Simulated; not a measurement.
# Ba2HfC2: what a guessed cell relaxes into, part 2 of 2

Where does this trial cell of Ba2HfC2 go when cell and atoms are let free?

DFT PBE, scalar-relativistic, plane waves, PAW.

### 4 Relaxation on the finer mesh

The end of the coarse run is made exact in the group found at a tolerance of 0.06 Å and reduced to its primitive cell.

Contents of input.yaml:

```yaml
crystal:
  lattice:
    - [6.2415764858, 0.0, 0.0]
    - [-3.1207882429, 5.4053637963, 0.0]
    - [0.0, 0.0, 4.5864869468]
  atoms:
    - { symbol: Ba, position: [0.3333333333, 0.6666666667, 0.0] }
    - { symbol: Ba, position: [0.6666666667, 0.3333333333, 0.0] }
    - { symbol: Hf, position: [0.0, 0.0, 0.0] }
    - { symbol: C, position: [0.3333333333, 0.6666666667, 0.5] }
    - { symbol: C, position: [0.6666666667, 0.3333333333, 0.5] }
basis:
  ecutwfc: 420
kpoints:
  mp_grid: { grid: [6, 6, 8] }
hamiltonian:
  xc: pbe
scf:
  occupations: { method: gaussian, width: 0.1 }
output:
  forces: true
  stress: true
  eigenvalues: true
  write_density: true
  write_potential: true
  elf: true
  volumetric_format: npy
relax:
  adjacent_minimum: "off"
  f_tol: 0.01
  max_steps: 80
  cell: { stress_tol: 0.05 }
```

On the command line:

```sh
dft run input.yaml --threads 1 --pin off --max-ram 2560MiB --backend cpu --events-out ev --progress --plain --runs-dir out
```

The program printed:

```text
Warning: RAYON_NUM_THREADS=1 ignored (pool sized by the plan → 1); use --threads N
Engine: dft, aarch64-unknown-linux-gnu
Pseudopotentials: kind: paw
Pseudopotential: Ba, paw, valence charge 10, recommended cutoff 420 eV (normal), Ba.paw
Pseudopotential: Hf, paw, valence charge 26, recommended cutoff 420 eV (normal), Hf.paw
Pseudopotential: C, paw, valence charge 4, recommended cutoff 420 eV (normal), C.paw
Functional definition: PBE
  parameter kappa = 0.804
  parameter beta = 0.06672455060314922
  exchange = pbe_x(kappa = kappa, mu = beta*pi^2/3)
  correlation = pbe_c(beta = beta)
Crystal: 5 atoms, lattice volume = 154.739 Å³
Basis set: ecut = 420 eV, 3063 PW (Γ), exchange–correlation on 90×90×64 points (8 copies of the dense FFT grid, shifted against one another)
Bands: 33, of which v1, the nominal top of the filled ones, is band 27 counted from 1 (26 counted from 0)
Symmetry: 24 space group operations
Space group: P6/mmm (ITA 191), of the structure as read, at distance tolerance 5.4e-5 Å
k-points: 35 of 288
Non-local potential: Ba, projectors of the file, l = 0: 3, l = 1: 2, l = 2: 2, l = 3: 2
Non-local potential: Hf, projectors of the file, l = 0: 3, l = 1: 2, l = 2: 2, l = 3: 3
Non-local potential: C, projectors of the file, l = 0: 2, l = 1: 2, l = 2: 1
PAW form: soft (Blöchl's): semilocal exchange-correlation on the pseudo side does not see the compensation charge
PAW one-centre angular grid: Ba, 194 points (default); XC on 64 Gauss nodes
PAW one-centre angular grid: Hf, 590 points (default); XC on 64 Gauss nodes
PAW one-centre angular grid: C, 110 points (default); XC on 64 Gauss nodes
Initial density: superposition of atomic densities (neutral atoms: chi_scale 0, normalization atom), corrected by the library's trained network
Initial wavefunctions: pseudopotential atomic-orbital guess
Functional: x = pbe(κ = 0.804, μ = 0.2195149727645171), c = pbe(β = 0.06672455060314922)
SCF iter   1: F=—  HF=-28108.057532 eV  |F-HF|=—  |Δ(HF+E_count)|=         —  Δρ=1.54e-2  dr2=5.01e-1  ethr=1.77e-3  ⟨swp⟩=6.8  Hψ=4952  notcnv=0
preconditioner: auto → Kerker (q_TF=auto, 2.289 Å⁻¹)  [metal: Δε(μ)=0.019 eV  Ē_g=9.990 eV  σ=0.100 eV  W_gap=0.11  n_scr=26 (ndim 8)  ℏωp=19.3 eV  f_vac=0.000  D(μ)=7.38/eV (n_scr^D=58)]
SCF iter   2: F=—  HF=-28108.018311 eV  |F-HF|=—  |Δ(HF+E_count)|=   3.92e-2  Δρ=8.19e-3  dr2=1.53e-1  ethr=9.27e-4  ⟨swp⟩=2.0  Hψ=1545  notcnv=0  defer=20
SCF iter   3: F=—  HF=-28108.010001 eV  |F-HF|=—  |Δ(HF+E_count)|=   8.31e-3  Δρ=1.11e-3  dr2=1.95e-3  ethr=2.82e-4  ⟨swp⟩=2.1  Hψ=1602  notcnv=0  defer=20
SCF iter   4: F=—  HF=-28108.009872 eV  |F-HF|=—  |Δ(HF+E_count)|=   1.29e-4  Δρ=8.10e-4  dr2=1.46e-3  ethr=3.61e-6  ⟨swp⟩=3.0  Hψ=2176  notcnv=0  defer=20
SCF iter   5: F=—  HF=-28108.009915 eV  |F-HF|=—  |Δ(HF+E_count)|=   4.32e-5  Δρ=3.32e-4  dr2=4.49e-4  ethr=2.69e-6  ⟨swp⟩=2.0  Hψ=2013  notcnv=0  defer=20
SCF iter   6: F=—  HF=-28108.009970 eV  |F-HF|=—  |Δ(HF+E_count)|=   5.42e-5  Δρ=1.34e-4  dr2=9.24e-5  ethr=8.31e-7  ⟨swp⟩=2.0  Hψ=1372  notcnv=0  defer=20
SCF iter   7: F=—  HF=-28108.009990 eV  |F-HF|=—  |Δ(HF+E_count)|=   2.09e-5  Δρ=3.97e-5  dr2=3.19e-6  ethr=1.71e-7  ⟨swp⟩=2.1  Hψ=1955  notcnv=0  defer=25
SCF iter   8: F=—  HF=-28108.009991 eV  |F-HF|=—  |Δ(HF+E_count)|=   9.01e-7  Δρ=1.52e-5  dr2=7.47e-7  ethr=5.92e-9  ⟨swp⟩=2.0  Hψ=2065  notcnv=0  defer=25
SCF iter   9: F=-28108.009992 eV  HF=-28108.009992 eV  |F-HF|=2.69e-8  |Δ(HF+E_count)|=   2.39e-7  Δρ=5.90e-6  dr2=8.45e-8  ethr=1.85e-10  ⟨swp⟩=11.8  Hψ=9226  notcnv=0
SCF 1 converged in 9 iterations: F = -28108.009992 eV  dr2 = 8.45e-8
relax step   1: F+E_penalty+E_count = -28108.00999157 eV  Δ(F+E_penalty+E_count) = +0.000e0 eV  max|allowed force component| = 4.487e-17 eV/Å  Δτ_max = 0.0000 Å  P = +1.907 GPa  Ω = 154.739 Å³  (9 SCF iters, dr2 threshold 1.00e-7 eV, accepted)
Crystal: 5 atoms, lattice volume = 159.903 Å³
Basis set: ecut = 420 eV, 3123 PW (Γ), exchange–correlation on 90×90×64 points (8 copies of the dense FFT grid, shifted against one another)
Initial density: handed on by an earlier stage of this run
Initial wavefunctions: those handed on with the density
SCF iter   1: F=—  HF=-28108.335169 eV  |F-HF|=—  |Δ(HF+E_count)|=         —  Δρ=2.44e-2  dr2=3.27e0  ethr=3.10e-3  ⟨swp⟩=7.5  Hψ=4614  notcnv=0
preconditioner: auto → Kerker (q_TF=auto, 2.277 Å⁻¹)  [metal: Δε(μ)=0.012 eV  Ē_g=9.961 eV  σ=0.100 eV  W_gap=0.07  n_scr=26 (ndim 8)  ℏωp=19.0 eV  f_vac=0.000  D(μ)=7.01/eV (n_scr^D=58)]
SCF iter   2: F=—  HF=-28108.135032 eV  |F-HF|=—  |Δ(HF+E_count)|=   2.00e-1  Δρ=9.35e-3  dr2=5.05e-1  ethr=3.10e-3  ⟨swp⟩=1.8  Hψ=1494  notcnv=0  defer=5
SCF iter   3: F=—  HF=-28108.103657 eV  |F-HF|=—  |Δ(HF+E_count)|=   3.14e-2  Δρ=2.52e-3  dr2=6.46e-3  ethr=9.35e-4  ⟨swp⟩=1.9  Hψ=1479  notcnv=0  defer=21
SCF iter   4: F=—  HF=-28108.106222 eV  |F-HF|=—  |Δ(HF+E_count)|=   2.57e-3  Δρ=1.21e-3  dr2=5.07e-3  ethr=1.20e-5  ⟨swp⟩=2.1  Hψ=2109  notcnv=0  defer=21
SCF iter   5: F=—  HF=-28108.103999 eV  |F-HF|=—  |Δ(HF+E_count)|=   2.22e-3  Δρ=6.67e-4  dr2=1.36e-3  ethr=9.39e-6  ⟨swp⟩=2.0  Hψ=2009  notcnv=0  defer=21
SCF iter   6: F=—  HF=-28108.103868 eV  |F-HF|=—  |Δ(HF+E_count)|=   1.31e-4  Δρ=1.68e-4  dr2=1.10e-4  ethr=2.51e-6  ⟨swp⟩=2.0  Hψ=1561  notcnv=0  defer=21
SCF iter   7: F=—  HF=-28108.103872 eV  |F-HF|=—  |Δ(HF+E_count)|=   3.83e-6  Δρ=4.90e-5  dr2=1.08e-5  ethr=2.04e-7  ⟨swp⟩=2.0  Hψ=1750  notcnv=0  defer=21
SCF iter   8: F=—  HF=-28108.103873 eV  |F-HF|=—  |Δ(HF+E_count)|=   7.62e-7  Δρ=1.99e-5  dr2=1.14e-6  ethr=2.01e-8  ⟨swp⟩=2.0  Hψ=1643  notcnv=0  defer=21
SCF iter   9: F=-28108.103873 eV  HF=-28108.103873 eV  |F-HF|=2.06e-8  |Δ(HF+E_count)|=   5.48e-8  Δρ=6.08e-6  dr2=1.01e-7  ethr=9.26e-10  ⟨swp⟩=14.8  Hψ=11040  notcnv=0
SCF 2 converged in 9 iterations: F = -28108.103873 eV  dr2 = 1.01e-7
  Residual-converged pass: ⟨swp⟩=1.1  Hψ=1297  notcnv=0  max |occ|·‖R‖ = 7.0e-9 eV (tolerance 1.0e-8 eV)  dr2=1.01e-7  dr2_onsite=5.02e-8  max |Δocc| = 2.3e-10
relax step   2: F+E_penalty+E_count = -28108.10387273 eV  Δ(F+E_penalty+E_count) = -9.388e-2 eV  max|allowed force component| = 4.487e-17 eV/Å  Δτ_max = 0.0000 Å  P = -0.113 GPa  Ω = 159.903 Å³  energy of the carried Pulay correction = -1.971e-3 eV  (9 SCF iters, dr2 threshold 5.00e-7 eV, accepted)
Crystal: 5 atoms, lattice volume = 159.068 Å³
Basis set: ecut = 420 eV, 3057 PW (Γ), exchange–correlation on 90×90×64 points (8 copies of the dense FFT grid, shifted against one another)
iter 1 solved again at ethr=8.90e-6 eV; its pass at ethr=3.10e-3 eV (dr2=4.80e-3 eV) is discarded
SCF iter   1: F=—  HF=-28108.105429 eV  |F-HF|=—  |Δ(HF+E_count)|=         —  Δρ=1.06e-3  dr2=5.16e-3  ethr=8.90e-6  ⟨swp⟩=2.2  Hψ=5748  notcnv=0
preconditioner: auto → Kerker (q_TF=auto, 2.279 Å⁻¹)  [metal: Δε(μ)=0.013 eV  Ē_g=9.910 eV  σ=0.100 eV  W_gap=0.07  n_scr=26 (ndim 8)  ℏωp=19.1 eV  f_vac=0.000  D(μ)=7.51/eV (n_scr^D=70)]
SCF iter   2: F=—  HF=-28108.104980 eV  |F-HF|=—  |Δ(HF+E_count)|=   4.49e-4  Δρ=3.69e-4  dr2=7.40e-4  ethr=8.90e-6  ⟨swp⟩=1.0  Hψ=1156  notcnv=0
SCF iter   3: F=—  HF=-28108.104888 eV  |F-HF|=—  |Δ(HF+E_count)|=   9.24e-5  Δρ=1.25e-4  dr2=6.90e-5  ethr=1.37e-6  ⟨swp⟩=2.3  Hψ=1705  notcnv=0
SCF iter   4: F=—  HF=-28108.104884 eV  |F-HF|=—  |Δ(HF+E_count)|=   4.32e-6  Δρ=7.80e-5  dr2=2.75e-5  ethr=1.28e-7  ⟨swp⟩=2.1  Hψ=1974  notcnv=0
SCF iter   5: F=—  HF=-28108.104875 eV  |F-HF|=—  |Δ(HF+E_count)|=   8.62e-6  Δρ=3.07e-5  dr2=2.70e-6  ethr=5.10e-8  ⟨swp⟩=2.0  Hψ=1854  notcnv=0
SCF iter   6: F=—  HF=-28108.104875 eV  |F-HF|=—  |Δ(HF+E_count)|=   3.61e-7  Δρ=1.05e-5  dr2=3.07e-7  ethr=5.00e-9  ⟨swp⟩=2.0  Hψ=2065  notcnv=0
SCF iter   7: F=-28108.104875 eV  HF=-28108.104875 eV  |F-HF|=7.46e-9  |Δ(HF+E_count)|=   1.06e-7  Δρ=3.68e-6  dr2=3.36e-8  ethr=1.39e-10  ⟨swp⟩=10.7  Hψ=9531  notcnv=0
SCF 3 converged in 7 iterations: F = -28108.104875 eV  dr2 = 3.36e-8
relax step   3: F+E_penalty+E_count = -28108.10487537 eV  Δ(F+E_penalty+E_count) = -1.003e-3 eV  max|allowed force component| = 9.344e-17 eV/Å  Δτ_max = 0.0000 Å  P = -0.044 GPa  Ω = 159.068 Å³  energy of the carried Pulay correction = -1.621e-3 eV  (7 SCF iters, dr2 threshold 7.53e-8 eV, accepted)
Crystal: 5 atoms, lattice volume = 158.635 Å³
iter 1 solved again at ethr=1.78e-6 eV; its pass at ethr=3.10e-3 eV (dr2=9.62e-4 eV) is discarded
SCF iter   1: F=—  HF=-28108.105259 eV  |F-HF|=—  |Δ(HF+E_count)|=         —  Δρ=4.77e-4  dr2=1.04e-3  ethr=1.78e-6  ⟨swp⟩=2.1  Hψ=5778  notcnv=0
preconditioner: auto → Kerker (q_TF=auto, 2.280 Å⁻¹)  [metal: Δε(μ)=0.011 eV  Ē_g=9.911 eV  σ=0.100 eV  W_gap=0.06  n_scr=26 (ndim 8)  ℏωp=19.1 eV  f_vac=0.000  D(μ)=7.55/eV (n_scr^D=70)]
SCF iter   2: F=—  HF=-28108.105165 eV  |F-HF|=—  |Δ(HF+E_count)|=   9.43e-5  Δρ=1.70e-4  dr2=1.56e-4  ethr=1.78e-6  ⟨swp⟩=1.0  Hψ=1156  notcnv=0
SCF iter   3: F=—  HF=-28108.105144 eV  |F-HF|=—  |Δ(HF+E_count)|=   2.09e-5  Δρ=5.97e-5  dr2=1.70e-5  ethr=2.88e-7  ⟨swp⟩=2.7  Hψ=1930  notcnv=0
SCF iter   4: F=—  HF=-28108.105153 eV  |F-HF|=—  |Δ(HF+E_count)|=   9.55e-6  Δρ=3.78e-5  dr2=6.60e-6  ethr=3.15e-8  ⟨swp⟩=2.1  Hψ=1959  notcnv=0
SCF iter   5: F=—  HF=-28108.105150 eV  |F-HF|=—  |Δ(HF+E_count)|=   3.32e-6  Δρ=1.45e-5  dr2=6.01e-7  ethr=1.22e-8  ⟨swp⟩=2.1  Hψ=1859  notcnv=0
SCF iter   6: F=—  HF=-28108.105150 eV  |F-HF|=—  |Δ(HF+E_count)|=   9.74e-8  Δρ=5.14e-6  dr2=7.23e-8  ethr=1.11e-9  ⟨swp⟩=2.0  Hψ=2104  notcnv=0
SCF iter   7: F=-28108.105150 eV  HF=-28108.105150 eV  |F-HF|=1.58e-9  |Δ(HF+E_count)|=   2.38e-8  Δρ=1.73e-6  dr2=7.41e-9  ethr=1.82e-11  ⟨swp⟩=8.1  Hψ=8820  notcnv=0
SCF 4 converged in 7 iterations: F = -28108.105150 eV  dr2 = 7.41e-9
relax step   4: F+E_penalty+E_count = -28108.10514997 eV  Δ(F+E_penalty+E_count) = -2.746e-4 eV  max|allowed force component| = 7.216e-17 eV/Å  Δτ_max = 0.0000 Å  P = -0.003 GPa  Ω = 158.635 Å³  energy of the carried Pulay correction = -1.439e-3 eV  (7 SCF iters, dr2 threshold 9.83e-9 eV, accepted)
Initial wavefunctions: pseudopotential atomic-orbital guess (no wavefunctions were taken with the density)
iter 1 solved again at ethr=4.57e-7 eV; its pass at ethr=3.10e-3 eV (dr2=2.47e-4 eV) is discarded
SCF iter   1: F=—  HF=-28108.107117 eV  |F-HF|=—  |Δ(HF+E_count)|=         —  Δρ=7.56e-5  dr2=2.03e-6  ethr=4.57e-7  ⟨swp⟩=3.1  Hψ=8389  notcnv=0
preconditioner: auto → Kerker (q_TF=auto, 2.280 Å⁻¹)  [metal: Δε(μ)=0.013 eV  Ē_g=9.908 eV  σ=0.100 eV  W_gap=0.07  n_scr=26 (ndim 8)  ℏωp=19.1 eV  f_vac=0.000  D(μ)=7.63/eV (n_scr^D=70)]
SCF iter   2: F=—  HF=-28108.107129 eV  |F-HF|=—  |Δ(HF+E_count)|=   1.18e-5  Δρ=3.93e-5  dr2=3.57e-7  ethr=3.76e-9  ⟨swp⟩=2.7  Hψ=2101  notcnv=0
SCF iter   3: F=—  HF=-28108.107130 eV  |F-HF|=—  |Δ(HF+E_count)|=   1.34e-6  Δρ=1.35e-5  dr2=4.22e-8  ethr=6.62e-10  ⟨swp⟩=2.0  Hψ=2081  notcnv=0
SCF iter   4: F=—  HF=-28108.107130 eV  |F-HF|=—  |Δ(HF+E_count)|=   1.66e-7  Δρ=3.33e-6  dr2=7.61e-9  ethr=7.81e-11  ⟨swp⟩=2.0  Hψ=2103  notcnv=0
SCF iter   5: F=—  HF=-28108.107130 eV  |F-HF|=—  |Δ(HF+E_count)|=   8.39e-9  Δρ=6.07e-7  dr2=4.45e-10  ethr=1.41e-11  ⟨swp⟩=2.1  Hψ=2068  notcnv=0
SCF iter   6: F=—  HF=-28108.107130 eV  |F-HF|=—  |Δ(HF+E_count)|=  2.33e-10  Δρ=1.32e-7  dr2=6.89e-11  ethr=1.00e-12  ⟨swp⟩=2.0  Hψ=2023  notcnv=0
SCF iter   7: F=-28108.107130 eV  HF=-28108.107130 eV  |F-HF|=7.28e-12  |Δ(HF+E_count)|=  2.18e-11  Δρ=5.49e-8  dr2=1.43e-11  ethr=1.00e-12  ⟨swp⟩=6.2  Hψ=5938  notcnv=0
SCF 5 converged in 7 iterations: F = -28108.107130 eV  dr2 = 1.43e-11
relax step   5: F+E_penalty+E_count = -28108.10713006 eV  Δ(F+E_penalty+E_count) = -1.980e-3 eV  max|allowed force component| = 5.551e-17 eV/Å  Δτ_max = 0.0000 Å  P = +0.010 GPa  Ω = 158.635 Å³  stress off target by 3.31e-2 GPa  SCF on the basis re-selected at this cell (its energy is not comparable with the rows above)  (7 SCF iters)
basis re-selected at this cell: Δ(F+E_penalty+E_count) = -1.980e-3 eV, ΔP = +0.013 GPa vs the last step (what re-selecting the basis moved, of the pressure what is left beyond the Pulay correction that the steps carried, after the strain that the cell walked since its last selection, with what the two solves' SCF thresholds leave and, on support functions, any second-order correction that the steps lacked; it is no measure of the basis error at this ecutwfc). This SCF's stress stands 3.31e-2 GPa from its target on what of the cell is left free (relax.cell.stress_tol is 5.00e-2 GPa) and its largest allowed force component is 5.55e-17 eV/Å (relax.f_tol is 1.00e-2 eV/Å): within both
SCF converged after 7 iterations
Free energy (F): -28108.107130 eV
Harris-Foulkes:  -28108.107130 eV  (|F-HF|=7.28e-12)
Internal energy: -28108.068967 eV  (E = F + TS)
E sigma→0 (E₀):  -28108.088049 eV
Entropy (-TS):   -0.038163 eV (-7.633 meV/atom)
Fermi energy:    7.193351 eV
--- Per-component energies (eV) ---
  E_band       = -427.426503
  E_kinetic    = 918.457006
  E_local      = -8708.424683  (includes V_loc(G=0)·N_el)
  E_nonlocal   = -1071.038118
  E_hartree    = 3869.031310
  E_xc         = -723.943841
  E_vxc        = -645.390326  (∫ρ·V_xc dr)
  E_paw        = -17575.151324  (= ΣΔE_a)
  E_vpaw       = 1340.907115  (= ΣTr[D̂ρ^β])
  E_aug_tail   = -0.000000  (compensation charges beyond the density's cutoff)
  E_ewald      = -4816.999316
  E_smearing   = -0.038163  (= −TS)
  E_closure    = -0.000000  (closes the sum)
  Σ components = -28108.107130   (vs F -28108.107130, Δ=0.00e0)
--- Forces (eV/Å), atoms counted from 1 ---
  atom   1  Ba    -0.00000000     0.00000000     0.00000000
  atom   2  Ba     0.00000000    -0.00000000     0.00000000
  atom   3  Hf     0.00000000     0.00000000     0.00000000
  atom   4  C      0.00000000     0.00000000     0.00000000
  atom   5  C      0.00000000    -0.00000000     0.00000000
  max |Σ_I F_I| component: 4.63e-18 eV/Å
--- Stress (GPa, compression-positive) ---
       -0.001537       0.000000       0.000000
        0.000000      -0.001537       0.000000
        0.000000       0.000000       0.033115
  P = ⅓ Tr σ = 0.0100 GPa (0.100 kbar)
--- Band table (eV; the first three rows and the last of 35) ---
  k-point 0: bands = ["-56.4386", "-25.3425", "-24.8555", "-24.8555", "-20.0759", "-19.8095", "-6.5086", "-6.4887", "-6.4887", "-6.4181", "-6.4181", "-6.2729", "-6.2724", "-5.8833", "-5.8833", "-5.8800", "-5.6058", "-4.8930", "-4.8930", "-1.7920", "-1.2619", "4.2832", "6.6663", "6.6663", "7.1271", "7.3976", "7.3976", "7.8522", "7.8522", "8.1121", "8.1121", "8.8326", "8.8326"]
  k-point 1: bands = ["-56.4386", "-25.3429", "-24.8554", "-24.8554", "-20.0737", "-19.8075", "-6.5090", "-6.4886", "-6.4886", "-6.4182", "-6.4182", "-6.2729", "-6.2724", "-6.0414", "-5.8775", "-5.8775", "-5.7491", "-4.8881", "-4.8881", "-1.4266", "-0.9199", "4.3508", "6.4508", "6.4508", "7.1116", "7.1116", "7.1912", "8.0693", "8.0693", "8.0953", "8.0953", "8.7346", "8.8015"]
  k-point 2: bands = ["-56.4386", "-25.3438", "-24.8554", "-24.8554", "-20.0683", "-19.8026", "-6.5118", "-6.4885", "-6.4885", "-6.4182", "-6.4182", "-6.3643", "-6.2729", "-6.2724", "-6.0438", "-5.8634", "-5.8634", "-4.8763", "-4.8763", "-0.5228", "-0.0619", "4.5232", "6.0315", "6.0315", "6.7137", "6.7137", "7.2736", "7.5645", "7.6589", "8.0832", "8.0832", "8.2817", "8.2817"]
  k-point 34: bands = ["-56.4386", "-25.3451", "-24.8559", "-24.8559", "-19.9289", "-19.9289", "-6.5638", "-6.5638", "-6.5084", "-6.4884", "-6.4884", "-6.4167", "-6.4167", "-6.2762", "-6.2754", "-6.0107", "-5.3535", "-5.3535", "-4.6603", "1.2996", "1.2996", "4.9755", "5.4788", "5.4788", "5.5508", "5.8650", "5.8650", "6.9195", "6.9195", "7.3671", "8.1493", "8.1493", "8.3627"]
--- Relaxed structure (4 steps of the walk, 4 accepted, 1 SCFs on fresh bases) ---
  F+E_penalty+E_count = -28108.10713006 eV   max|allowed force component| = 5.551e-17 eV/Å   (the final SCF, on the basis selected at the relaxed cell)
  cell:  # Å, volume = 158.6351 Å³
    - [6.2073343862346535, 1.791258676547226e-33, 0.0]
    - [-3.1036671931173268, 5.375709268263896, 0.0]
    - [0.0, 0.0, 4.753990804929537]
  atoms:
    - { symbol: Ba, position: [0.33333333333333326, 0.6666666666666665, 0.0] }
    - { symbol: Ba, position: [0.6666666666666665, 0.33333333333333326, 0.0] }
    - { symbol: Hf, position: [-3.2129402810906963e-35, -1.9002655060947308e-35, 0.0] }
    - { symbol: C, position: [0.33333333333333326, 0.6666666666666665, 0.49999999999999994] }
    - { symbol: C, position: [0.6666666666666665, 0.33333333333333326, 0.49999999999999994] }
```

Wall time 2.4 min (1 thread of Arm Neoverse N1, shared host); peak memory 0.51 GiB.

The steps of the relaxation:

```
step  E - E(step 1) (eV/cell)  largest force component (eV/Å)  pressure (GPa)  volume (Å³)
   1                   0.0000                          0.0000            1.91       154.74
   2                  -0.0939                          0.0000           -0.11       159.90
   3                  -0.0949                          0.0000           -0.04       159.07
   4                  -0.0952                          0.0000            0.00       158.64
   5                  -0.0971                          0.0000            0.01       158.64
```

Step 1 is the start. Step 5 repeats the geometry before it on a plane-wave basis chosen anew for that cell, so its energy need not be comparable with the rows above.

|  | before | after | change |
| --- | --- | --- | --- |
| a (Å) | 6.242 | 6.207 | -0.5 % |
| b (Å) | 6.242 | 6.207 | -0.5 % |
| c (Å) | 4.586 | 4.754 | +3.7 % |
| volume (Å³/atom) | 30.95 | 31.73 | +2.5 % |
| shortest distance (Å) | 2.293 | 2.377 | +3.7 % |
| space group (0.01 Å) | P6/mmm | P6/mmm | same |

The run keeps the 24 symmetry operations of the start, so it could not have lowered the symmetry.

Density in a lattice plane of the grid's cell (edges 6.21 and 6.21 Å, at 0.000 of the third edge), which holds Ba and Hf.

Ten even steps from ' ' (0.08 e/Å³) to '@' (35.69 e/Å³):
```
**--..                                    ..--**
..                                        ..::::
                                                
                                                
                                                
                                                
                                                
                                                
                                                
                                                
                                                
                                                
                                                
                                                
                                                
                                                
                                                
..::::..                                        
****--..                                    ..--
@@##--                                      --##
```
Columns run along the first of these edges and rows up along the second, over one cell in 24 and 20 even steps from the bottom left corner. Atoms in the plane (fractional): Ba at (0.33, 0.67), Ba at (0.67, 0.33), Hf at (1.00, 1.00).

ELF in the same plane.

Values, 12 rows by 12 columns:
```
0.81 0.48 0.32 0.27 0.21 0.43 0.42 0.19 0.27 0.32 0.47 0.81
0.35 0.32 0.25 0.37 0.81 0.87 0.83 0.36 0.24 0.32 0.34 0.47
0.44 0.27 0.37 0.85 0.52 0.53 0.86 0.37 0.27 0.44 0.32 0.32
0.24 0.21 0.81 0.52 0.02 0.50 0.83 0.21 0.23 0.27 0.24 0.27
0.07 0.43 0.87 0.53 0.50 0.86 0.42 0.08 0.21 0.37 0.36 0.19
0.05 0.42 0.83 0.86 0.83 0.42 0.05 0.42 0.83 0.86 0.83 0.42
0.07 0.19 0.36 0.37 0.21 0.08 0.42 0.86 0.50 0.53 0.87 0.43
0.24 0.27 0.24 0.27 0.23 0.21 0.83 0.50 0.02 0.52 0.81 0.21
0.44 0.32 0.32 0.44 0.27 0.37 0.86 0.53 0.52 0.85 0.37 0.27
0.35 0.47 0.34 0.32 0.24 0.36 0.83 0.87 0.81 0.37 0.25 0.32
0.81 0.81 0.47 0.32 0.27 0.19 0.42 0.43 0.21 0.27 0.32 0.48
0.79 0.81 0.35 0.44 0.24 0.07 0.05 0.07 0.24 0.44 0.35 0.81
```
Columns run along the first of these edges and rows up along the second, over one cell in 12 and 12 even steps from the bottom left corner. Atoms in the plane (fractional): Ba at (0.33, 0.67), Ba at (0.67, 0.33), Hf at (1.00, 1.00).

Both are smooth fields of the valence electrons: close to the nuclei they are not physical.

Maxima of ELF outside the ion cores: 0.86 beside C, off the lines to its neighbours, 0.7 Å from C.

### 5 Summary of results

What follows sums up all 2 parts. Changes of volume or cell count from the first structure of part 1.

| quantity | value |
| --- | --- |
| symmetry at the end (tolerance 0.05 Å) | space group P6/mmm (No. 191) |
| conventional cell | a = 6.207 Å, b = 6.207 Å, c = 4.754 Å, α = 90.00°, β = 90.00°, γ = 120.00° |
| volume | 31.73 Å³/atom |
| energy over the elements | +2.85 eV/atom |
| gap on the mesh | none (metal) |

In words: The space group P6/mmm (No. 191) is kept, and the volume per atom grows by 15.4 % from the first guess. With a positive formation energy it can't be a ground state. No finished test with a distortion of lower symmetry is shown, so the end may be a saddle point. The runs treat Hf without spin-orbit coupling.
